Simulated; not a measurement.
# Hg: a closer look at a trial structure, part 2 of 2

The task, for Hg: see whether it has a gap, which orbitals make up the states near it and how charge is shared, tighten the relaxation and compute its phonons.

DFT PBE, scalar-relativistic, plane waves, PAW. The steps go on from the part before.

## Step 8: Force constants and dispersion

The input, input.yaml:

```yaml
crystal:
  lattice:
    - [3.1224176677, 0.0, 0.0]
    - [0.0, 3.1224176677, 0.0]
    - [0.0, 0.0, 29.82744976]
  atoms:
    - { symbol: Hg, position: [0.5, 0.5, 0.2465911449] }
    - { symbol: Hg, position: [0.5, 0.5, 0.3568798238] }
  periodic: [true, true, false]
basis:
  ecutwfc: 420
kpoints:
  mp_grid: { grid: [16, 16, 1] }
hamiltonian:
  xc: pbe
scf:
  occupations: { method: fermi_dirac, width: 0.15 }
output:
  eigenvalues: true
phonons:
  method: dfpt
  eigenvectors: true
  qmesh: [2, 2, 1]
  temperatures: { t_max: 1000, t_step: 100 }
  qpath:
    path:
      - [[0.0, 0.0, 0.0], [0.0, 0.5, 0.0], [0.5, 0.5, 0.0], [0.0, 0.0, 0.0], [0.0, 0.0, 0.5], [0.0, 0.5, 0.5], [0.5, 0.5, 0.5], [0.0, 0.0, 0.5]]
      - [[0.0, 0.5, 0.0], [0.0, 0.5, 0.5]]
      - [[0.5, 0.5, 0.0], [0.5, 0.5, 0.5]]
    npoints: 8
```

The run is started by

```bash
dft run input.yaml --threads 1 --pin off --max-ram 2048MiB --backend cpu --events-out ev --progress --plain --runs-dir out
```

Output:

```text
Warning: crystal.symmetry: narrowed to the stabiliser of the run's FFT grids — unitary ops 16 → 8. A phonons.method: dfpt run fills in the rows of the dynamical matrix that it does not solve by its symmetry operations, which is exact only for operations that map its FFT grids onto themselves: filled in by any other, the frequencies could depend on the order in which like atoms are typed, or, by more than the grids' own error, on where the crystal sits among the grids' points. Excluded: 8 operations. The run can therefore solve more perturbations, solve them on more k-points, or both, and cost more. For want of the inversions among the excluded, the run solves 1 more atom at a wavevector off the zone centre, unless another operation that is kept relates them there. What has been solved is averaged at the end over the group as it would stand without this narrowing, so modes that an excluded operation of that group ties stay degenerate at the zone centre, at a listed wavevector and on phonons.qmesh. The frequencies solved at two wavevectors that only an excluded operation relates can part slightly; on phonons.qmesh the dispersion is of the mean of their matrices. The dense grid has 24×24×200 points. For the translation: 8 operations, by (0, 0, 0.60347097) in fractions of the vectors along which the grid is laid, which is no whole number of grid spacings to 0.0001 of a spacing. Where that is a fraction whose denominator has no prime factor over 5 and divides a length that a grid can have (4096 at the most), another basis.ecutrho_ratio of 4 or more, another basis.ecutwfc, or accuracy: high, or medium where the input is at high, can give a grid that fits it (a half needs an even number of points, a quarter a multiple of four); the run can then solve fewer perturbations, or solve them on fewer k-points, but it stands on another grid, and a grid that fits is not thereby better converged. Where it is not, no grid fits. A small offset from such a fraction is changed by typing the atoms to more digits, or about another origin; another origin leaves a centring's translation as it is, and the part of a screw's or a glide's along its axis or plane. phonons.method: fd is no sure way round: it reduces its displacements by the same operations, its group is not narrowed and it draws no notice of that. dft run --dry-run shows the grid and draws this notice; the count of symmetry operations that it prints for the crystal is that of the run's own SCF. More: phonons.method in the input reference, under Limitations
Warning: RAYON_NUM_THREADS=1 ignored (pool sized by the plan → 1); use --threads N
band count auto-derived: 25 (N_el = 40.0; filled up to band 20; 24 by the electrons, moments and atoms)
Engine: dft, aarch64-unknown-linux-gnu
Pseudopotentials: kind: paw
Pseudopotential: Hg, paw, valence charge 20, recommended cutoff 420 eV (normal), Hg.paw
Functional definition: PBE
  parameter kappa = 0.804
  parameter beta = 0.06672455060314922
  exchange = pbe_x(kappa = kappa, mu = beta*pi^2/3)
  correlation = pbe_c(beta = beta)
Crystal: 2 atoms, lattice volume = 290.802 Å³
Basis set: ecut = 420 eV, 5747 PW (Γ), exchange–correlation on 48×48×400 points (8 copies of the dense FFT grid, shifted against one another)
Bands: 25, of which v1, the nominal top of the filled ones, is band 20 counted from 1 (19 counted from 0)
Symmetry: 16 space group operations
k-points: 45 of 256 (irreducible under 8 space group operations)
Non-local potential: Hg, projectors of the file, l = 0: 3, l = 1: 2, l = 2: 2, l = 3: 1
PAW form: soft (Blöchl's): semilocal exchange-correlation on the pseudo side does not see the compensation charge
PAW one-centre angular grid: Hg, 590 points (default); XC on 64 Gauss nodes
Initial density: superposition of atomic densities (neutral atoms: chi_scale 0, normalization atom), corrected by the library's trained network
Initial wavefunctions: pseudopotential atomic-orbital guess
Functional: x = pbe(κ = 0.804, μ = 0.2195149727645171), c = pbe(β = 0.06672455060314922)
SCF iter   1: F=—  HF=-27626.751641 eV  |F-HF|=—  |Δ(HF+E_count)|=         —  Δρ=4.59e-4  dr2=2.07e-3  ethr=1.77e-3  ⟨swp⟩=11.4  Hψ=7198  notcnv=0
preconditioner: auto → LDOS  [metal: Δε(μ)=0.072 eV  Ē_g=9.884 eV  σ=0.150 eV  W_gap=0.12  n_scr=18 (ndim 8)  ℏωp=10.7 eV  f_vac=0.756  D(μ)=0.68/eV (n_scr^D=6)  β→1.0]
SCF iter   2: F=—  HF=-27626.757059 eV  |F-HF|=—  |Δ(HF+E_count)|=   5.42e-3  Δρ=5.49e-4  dr2=1.31e-3  ethr=5.17e-6  ⟨swp⟩=4.0  Hψ=3557  notcnv=0
SCF iter   3: F=—  HF=-27626.756777 eV  |F-HF|=—  |Δ(HF+E_count)|=   2.81e-4  Δρ=1.60e-4  dr2=1.86e-4  ethr=3.27e-6  ⟨swp⟩=2.7  Hψ=2069  notcnv=0
SCF iter   4: F=—  HF=-27626.756752 eV  |F-HF|=—  |Δ(HF+E_count)|=   2.55e-5  Δρ=4.75e-5  dr2=9.20e-6  ethr=4.65e-7  ⟨swp⟩=3.0  Hψ=2116  notcnv=0
SCF iter   5: F=—  HF=-27626.756739 eV  |F-HF|=—  |Δ(HF+E_count)|=   1.23e-5  Δρ=1.70e-5  dr2=1.78e-6  ethr=2.30e-8  ⟨swp⟩=3.4  Hψ=2588  notcnv=0
SCF iter   6: F=—  HF=-27626.756711 eV  |F-HF|=—  |Δ(HF+E_count)|=   2.80e-5  Δρ=3.98e-6  dr2=4.97e-8  ethr=4.44e-9  ⟨swp⟩=2.6  Hψ=1844  notcnv=0
SCF iter   7: F=—  HF=-27626.756712 eV  |F-HF|=—  |Δ(HF+E_count)|=   9.87e-8  Δρ=1.12e-6  dr2=4.77e-9  ethr=1.24e-10  ⟨swp⟩=3.3  Hψ=2405  notcnv=0
SCF iter   8: F=—  HF=-27626.756712 eV  |F-HF|=—  |Δ(HF+E_count)|=   5.55e-9  Δρ=3.05e-7  dr2=3.49e-10  ethr=1.19e-11  ⟨swp⟩=3.3  Hψ=2334  notcnv=0
SCF iter   9: F=-27626.756712 eV  HF=-27626.756712 eV  |F-HF|=9.46e-11  |Δ(HF+E_count)|=  6.95e-10  Δρ=2.35e-8  dr2=1.94e-12  ethr=1.00e-12  ⟨swp⟩=11.2  Hψ=8788  notcnv=0
SCF 1 converged in 9 iterations: F = -27626.756712 eV  dr2 = 1.94e-12
NSCF: frozen V_eff on 45 k-points
WARN: eigensolver did not converge (k=16): 1 band(s) unlocked after 2 eigensolves, warm-restarted (20 sweeps on the last) at ethr=2.10e-12 eV (storage-precision floor; scheduled 1.00e-12 eV) (lowest unlocked band 24, counted from 0; max residual 9.45e-6 eV among the unlocked bands, 9.45e-6 eV over every band; other slots of this pass that fall short are told together in one closing line; warning suppressed until the next SCF loop or pass starts)
WARN: eigensolver did not converge in 8 slots of this pass, the one above among them; of largest residual over every band (k=37): 1 band(s) unlocked (lowest unlocked band 24, counted from 0; max residual 5.20e-4 eV among the unlocked bands, 5.20e-4 eV over every band); of lowest unlocked band (k=16): band 24
NSCF: frozen V_eff on 81 k-points
DFPT response loops at q = (0, 0, 0) (fractional): preconditioner auto → none (partly filled bands, converged f_vac=0.756); β = 0.50; Broyden in place of MSR1
NSCF: frozen V_eff on 162 k-points
DFPT response loops at q = (0, -0.5, 0) (fractional): mixed as the last ones told, above
```

It took 8.8 min on 1 thread of Arm Neoverse V1, shared host.

Time ran out before the run ended; nothing from it is used below.

## Step 9: Phonons at the zone centre

Edit input.yaml of step 8 so:

```diff
@@ -22,9 +22 @@
   eigenvectors: true
-  qmesh: [2, 2, 1]
-  temperatures: { t_max: 1000, t_step: 100 }
-  qpath:
-    path:
-      - [[0.0, 0.0, 0.0], [0.0, 0.5, 0.0], [0.5, 0.5, 0.0], [0.0, 0.0, 0.0], [0.0, 0.0, 0.5], [0.0, 0.5, 0.5], [0.5, 0.5, 0.5], [0.0, 0.0, 0.5]]
-      - [[0.0, 0.5, 0.0], [0.0, 0.5, 0.5]]
-      - [[0.5, 0.5, 0.0], [0.5, 0.5, 0.5]]
-    npoints: 8
```

The run is started by

```bash
dft run input.yaml --threads 1 --pin off --max-ram 2048MiB --backend cpu --events-out ev --progress --plain --runs-dir out
```

Output:

```text
Warning: crystal.symmetry: narrowed to the stabiliser of the run's FFT grids — unitary ops 16 → 8. A phonons.method: dfpt run fills in the rows of the dynamical matrix that it does not solve by its symmetry operations, which is exact only for operations that map its FFT grids onto themselves: filled in by any other, the frequencies could depend on the order in which like atoms are typed, or, by more than the grids' own error, on where the crystal sits among the grids' points. Excluded: 8 operations. The run can therefore solve more perturbations, solve them on more k-points, or both, and cost more. What has been solved is averaged at the end over the group as it would stand without this narrowing, so modes that an excluded operation of that group ties stay degenerate at the zone centre, at a listed wavevector and on phonons.qmesh. The frequencies solved at two wavevectors that only an excluded operation relates can part slightly; on phonons.qmesh the dispersion is of the mean of their matrices. The dense grid has 24×24×200 points. For the translation: 8 operations, by (0, 0, 0.60347097) in fractions of the vectors along which the grid is laid, which is no whole number of grid spacings to 0.0001 of a spacing. Where that is a fraction whose denominator has no prime factor over 5 and divides a length that a grid can have (4096 at the most), another basis.ecutrho_ratio of 4 or more, another basis.ecutwfc, or accuracy: high, or medium where the input is at high, can give a grid that fits it (a half needs an even number of points, a quarter a multiple of four); the run can then solve fewer perturbations, or solve them on fewer k-points, but it stands on another grid, and a grid that fits is not thereby better converged. Where it is not, no grid fits. A small offset from such a fraction is changed by typing the atoms to more digits, or about another origin; another origin leaves a centring's translation as it is, and the part of a screw's or a glide's along its axis or plane. phonons.method: fd is no sure way round: it reduces its displacements by the same operations, its group is not narrowed and it draws no notice of that. dft run --dry-run shows the grid and draws this notice; the count of symmetry operations that it prints for the crystal is that of the run's own SCF. More: phonons.method in the input reference, under Limitations
Warning: RAYON_NUM_THREADS=1 ignored (pool sized by the plan → 1); use --threads N
band count auto-derived: 25 (N_el = 40.0; filled up to band 20; 24 by the electrons, moments and atoms)
[... 8 set-up lines as earlier in the session ...]
Crystal: 2 atoms, lattice volume = 290.802 Å³
Basis set: ecut = 420 eV, 5747 PW (Γ), exchange–correlation on 48×48×400 points (8 copies of the dense FFT grid, shifted against one another)
Bands: 25, of which v1, the nominal top of the filled ones, is band 20 counted from 1 (19 counted from 0)
[... 1 set-up line as earlier in the session ...]
k-points: 81 of 256 (irreducible under 2 space group operations, time reversal used)
[... 6 set-up lines as earlier in the session ...]
SCF iter   1: F=—  HF=-27626.752017 eV  |F-HF|=—  |Δ(HF+E_count)|=         —  Δρ=4.47e-4  dr2=2.03e-3  ethr=1.77e-3  ⟨swp⟩=11.3  Hψ=12975  notcnv=0
preconditioner: auto → LDOS  [metal: Δε(μ)=0.072 eV  Ē_g=9.884 eV  σ=0.150 eV  W_gap=0.12  n_scr=18 (ndim 8)  ℏωp=10.7 eV  f_vac=0.756  D(μ)=0.68/eV (n_scr^D=6)  β→1.0]
SCF iter   2: F=—  HF=-27626.757029 eV  |F-HF|=—  |Δ(HF+E_count)|=   5.01e-3  Δρ=5.27e-4  dr2=1.23e-3  ethr=5.09e-6  ⟨swp⟩=4.0  Hψ=6291  notcnv=0
SCF iter   3: F=—  HF=-27626.756772 eV  |F-HF|=—  |Δ(HF+E_count)|=   2.57e-4  Δρ=1.61e-4  dr2=1.95e-4  ethr=3.09e-6  ⟨swp⟩=2.9  Hψ=4006  notcnv=0
SCF iter   4: F=—  HF=-27626.756745 eV  |F-HF|=—  |Δ(HF+E_count)|=   2.66e-5  Δρ=5.00e-5  dr2=9.21e-6  ethr=4.88e-7  ⟨swp⟩=2.9  Hψ=3576  notcnv=0
SCF iter   5: F=—  HF=-27626.756739 eV  |F-HF|=—  |Δ(HF+E_count)|=   6.16e-6  Δρ=1.56e-5  dr2=1.47e-6  ethr=2.30e-8  ⟨swp⟩=3.2  Hψ=4494  notcnv=0
SCF iter   6: F=—  HF=-27626.756711 eV  |F-HF|=—  |Δ(HF+E_count)|=   2.74e-5  Δρ=3.78e-6  dr2=3.22e-8  ethr=3.67e-9  ⟨swp⟩=2.8  Hψ=3684  notcnv=0
SCF iter   7: F=—  HF=-27626.756712 eV  |F-HF|=—  |Δ(HF+E_count)|=   1.10e-7  Δρ=1.05e-6  dr2=4.61e-9  ethr=8.05e-11  ⟨swp⟩=3.2  Hψ=4377  notcnv=0
SCF iter   8: F=—  HF=-27626.756712 eV  |F-HF|=—  |Δ(HF+E_count)|=   4.09e-9  Δρ=4.19e-7  dr2=6.90e-10  ethr=1.15e-11  ⟨swp⟩=2.9  Hψ=3690  notcnv=0
SCF iter   9: F=—  HF=-27626.756712 eV  |F-HF|=—  |Δ(HF+E_count)|=  4.77e-10  Δρ=8.63e-8  dr2=2.98e-11  ethr=1.72e-12  ⟨swp⟩=2.8  Hψ=3900  notcnv=0
SCF iter  10: F=-27626.756712 eV  HF=-27626.756712 eV  |F-HF|=5.46e-11  |Δ(HF+E_count)|=  8.00e-11  Δρ=4.80e-9  dr2=3.86e-14  ethr=1.00e-12  ⟨swp⟩=12.3  Hψ=13100  notcnv=0
SCF 1 converged in 10 iterations: F = -27626.756712 eV  dr2 = 3.86e-14
DFPT response loops at Γ: preconditioner auto → none (partly filled bands, converged f_vac=0.756); β = 0.50; Broyden in place of MSR1
the run's response loops start from zero, take more passes and end by a threshold: the memory limit or budget leaves too little room for the subspace of the ground state's own states beside the solves, or none could be made (phonons.method)
```

It took 3 min on 1 thread of Arm Neoverse V1, shared host.

The run hit its time limit, so its numbers aren't used.

## Step 10: Results

This closing draws on all 2 parts.

```
                 quantity                 value
                      gap          none (metal)
states at the Fermi level  0.53 per eV per cell
            Bader charges            Hg +0.00 e
```

In words: There is no gap at this level. These runs have no spin-orbit coupling; with Hg it would split and shift bands.
